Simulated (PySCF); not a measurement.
**One shape, several levels: C2H6Zn (dimethylzinc)**

We compute a comparison of 4 runs (HF/STO-3G, B3LYP/6-31G*, PBE0/pcseg-1, MP2/3-21G) of C2H6Zn (dimethylzinc). 

Program for the calculation: PySCF 2.14.0.

### 1 The system as given

The species is C2H6Zn (9 atoms), meant as a singlet with charge 0. SMILES: `[CH3][Zn][CH3]`. The shape is that of a PBE0-D4/def2-TZVP optimisation.

Bond lengths: C1–Zn2 1.943 Å, Zn2–C3 1.943 Å, C1–H4 1.093 Å, C1–H5 1.093 Å, C1–H6 1.093 Å, C3–H7 1.093 Å, C3–H8 1.093 Å, C3–H9 1.093 Å. Some angles: C1–Zn2–C3 180.0°, Zn2–C1–H4 111.1°, Zn2–C1–H5 111.1°, Zn2–C1–H6 111.1°, Zn2–C3–H7 111.1°, Zn2–C3–H8 111.1°, Zn2–C3–H9 111.1°, H4–C1–H5 107.8°, H4–C1–H6 107.8°, H5–C1–H6 107.8°.

### 2 Energy and forces at HF/STO-3G (run 1)

Input file calc.py:

```python
import pyscf.grad
from pyscf import gto

mol = gto.M(
    atom='''
C     -0.934300     1.300600    -1.087000
Zn     0.010100    -0.005000    -0.002000
C      0.954000    -1.310800     1.083200
H     -1.806900     0.853700    -1.571000
H     -0.287700     1.703200    -1.871400
H     -1.283400     2.139700    -0.479300
H      0.467300    -2.288700     1.035600
H      1.985500    -1.434900     0.742600
H      0.983900    -1.004000     2.132200
''',
    basis='sto-3g',
    verbose=3,
    max_memory=1860,
)

hf = mol.RHF()
hf.conv_tol = 1e-10
hf.kernel()
if not hf.converged:
    hf = hf.newton().run(hf.mo_coeff, hf.mo_occ)

e_final = hf.e_tot
print('E = %.10f Eh' % e_final)
grad = hf.Gradients().kernel()
hf.analyze()
```

Run with:

```sh
$ OMP_NUM_THREADS=1 python calc.py
```

Output:

```text
converged SCF energy = -1835.48443643935
[... 13 lines left out ...]
MO #4   energy= -38.9119446089908  occ= 2
[... 5 lines left out ...]
MO #10  energy= -3.75674018308457  occ= 2
[... 5 lines left out ...]
MO #16  energy= -0.46705662341685  occ= 2
[... 5 lines left out ...]
MO #22  energy= -0.383062602286937 occ= 2
[... 5 lines left out ...]
MO #28  energy= 0.762416392022648  occ= 0
[... 5 lines left out ...]
MO #34  energy= 0.819239559731757  occ= 0
[... 10 lines left out ...]
Dipole moment(X, Y, Z, Debye): -0.00350, -0.00129,  0.00144
```

Wall time 6.6 s (1 thread of Intel Xeon at 2.50GHz (Skylake/Cascade Lake), shared host); peak memory 0.12 GiB.

### 3 Energy and forces at B3LYP/6-31G(d) (Cartesian functions) (run 2)

Input file input.py:

```python
# [CH3][Zn][CH3]
import pyscf.grad
from pyscf import gto, dft

mol = gto.Mole()
mol.atom = '''
C     -1.765571     2.457778    -2.054132
Zn     0.019086    -0.009449    -0.003779
C      1.802799    -2.477053     2.046951
H     -3.414546     1.613259    -2.968760
H     -0.543674     3.218582    -3.536433
H     -2.425275     4.043447    -0.905746
H      0.883069    -4.325016     1.957000
H      3.752051    -2.711568     1.403311
H      1.859302    -1.897285     4.029274
'''
mol.basis = '6-31g*'
mol.cart = True
mol.charge = 0
mol.verbose = 4
mol.spin = 0
mol.max_memory = 1860
mol.unit = 'bohr'
mol.build()

calc0 = dft.RKS(mol, xc='b3lyp')
calc0.grids.level = 5
calc0.conv_tol = 1e-10
calc0.kernel()
if not calc0.converged:
    calc0 = calc0.newton().run(calc0.mo_coeff, calc0.mo_occ)

etot = calc0.e_tot
print('Final energy', etot)
grad = calc0.Gradients().kernel()
dip = calc0.dip_moment()
pop, q = calc0.mulliken_pop()
```

Run with:

```sh
$ OMP_NUM_THREADS=1 python input.py
```

Output:

```text
PySCF version 2.14.0

[... 74 lines left out ...]
converged SCF energy = -1858.94223981916
Final energy -1858.9422398191593
[... 12 lines left out ...]
Dipole moment(X, Y, Z, Debye):  0.00028,  0.00013, -0.00015
[... 91 lines left out ...]
charge of    8H =      0.16471
```

It took 63 s on 1 thread of Intel Xeon at 2.50GHz (Skylake/Cascade Lake), shared host; peak memory 0.79 GiB.

Run 3 isn't shown in full; the table further down has it.

### 4 Energy and forces at MP2/3-21G (run 4)

Input file run.py:

```python
import pyscf.grad
from pyscf import gto, scf, mp

system = gto.M(
    atom='''
C       -0.934300       1.300600      -1.087000
Zn       0.010100      -0.005000      -0.002000
C        0.954000      -1.310800       1.083200
H       -1.806900       0.853700      -1.571000
H       -0.287700       1.703200      -1.871400
H       -1.283400       2.139700      -0.479300
H        0.467300      -2.288700       1.035600
H        1.985500      -1.434900       0.742600
H        0.983900      -1.004000       2.132200
''',
    basis='3-21g',
    charge=0,
    max_memory=1860,
    verbose=4,
    spin=0,
)

mf = scf.RHF(system)
mf.conv_tol = 1e-10
mf.kernel()
if not mf.converged:
    mf = mf.newton().run(mf.mo_coeff, mf.mo_occ)

pt = mp.MP2(mf, frozen=7).run()
e_final = pt.e_tot
print('E = %.10f Eh' % e_final)
grad = pt.Gradients().kernel()
dip = mf.dip_moment()
pop, q = mf.mulliken_pop()
```

Run with:

```sh
$ OMP_NUM_THREADS=1 python run.py
```

Output:

```text
PySCF version 2.14.0

[... 61 lines left out ...]
converged SCF energy = -1847.77603330484
[... 17 lines left out ...]
Dipole moment(X, Y, Z, Debye):  0.00056,  0.00021, -0.00024
[... 67 lines left out ...]
charge of    8H =      0.20753
```

Wall time 9.4 s (1 thread of Intel Xeon at 2.50GHz (Skylake/Cascade Lake), shared host); peak memory 0.27 GiB.

### 5 Overview of the runs

```csv
run,level,Cartesian functions,integration grid,energy (Eh),dipole moment (D) of the reference,HOMO energy (eV),LUMO energy (eV),wall time
1,HF/STO-3G,no,–,-1835.484436,0.00,-2.81,6.07,6.6 s
2,B3LYP/6-31G* (Cartesian functions),yes,5,-1858.942240,0.00,-6.59,0.09,63 s
3,PBE0/pcseg-1,no,5,-1858.639916,0.00,-7.13,0.55,75 s
4,MP2/3-21G,no,–,-1848.188382,0.00,-9.61,2.28,9.4 s
```

### 6 Results

```
                                          quantity           value
                               run 4: total energy  -1848.18838 Eh
       run 4: dipole moment (Hartree–Fock density)          0.00 D
        run 4: HOMO energy (Hartree–Fock orbitals)        -9.61 eV
        run 4: LUMO energy (Hartree–Fock orbitals)         2.28 eV
      run 4: HOMO–LUMO gap (Hartree–Fock orbitals)        11.89 eV
run 4: correlation energy (7 core orbitals frozen)      -412.3 mEh
                   run 4: largest force on an atom      0.435 eV/Å
```

Over runs 1, 2, 3 the HOMO–LUMO gap runs from 6.68 eV (B3LYP/6-31G*) to 8.88 eV (HF/STO-3G). The two ends differ in method and basis. Totals of different functionals can't be ranked against each other. In run 1 the basis is minimal, so the values are rough. All runs together took 2.6 min, the longest 75 s.
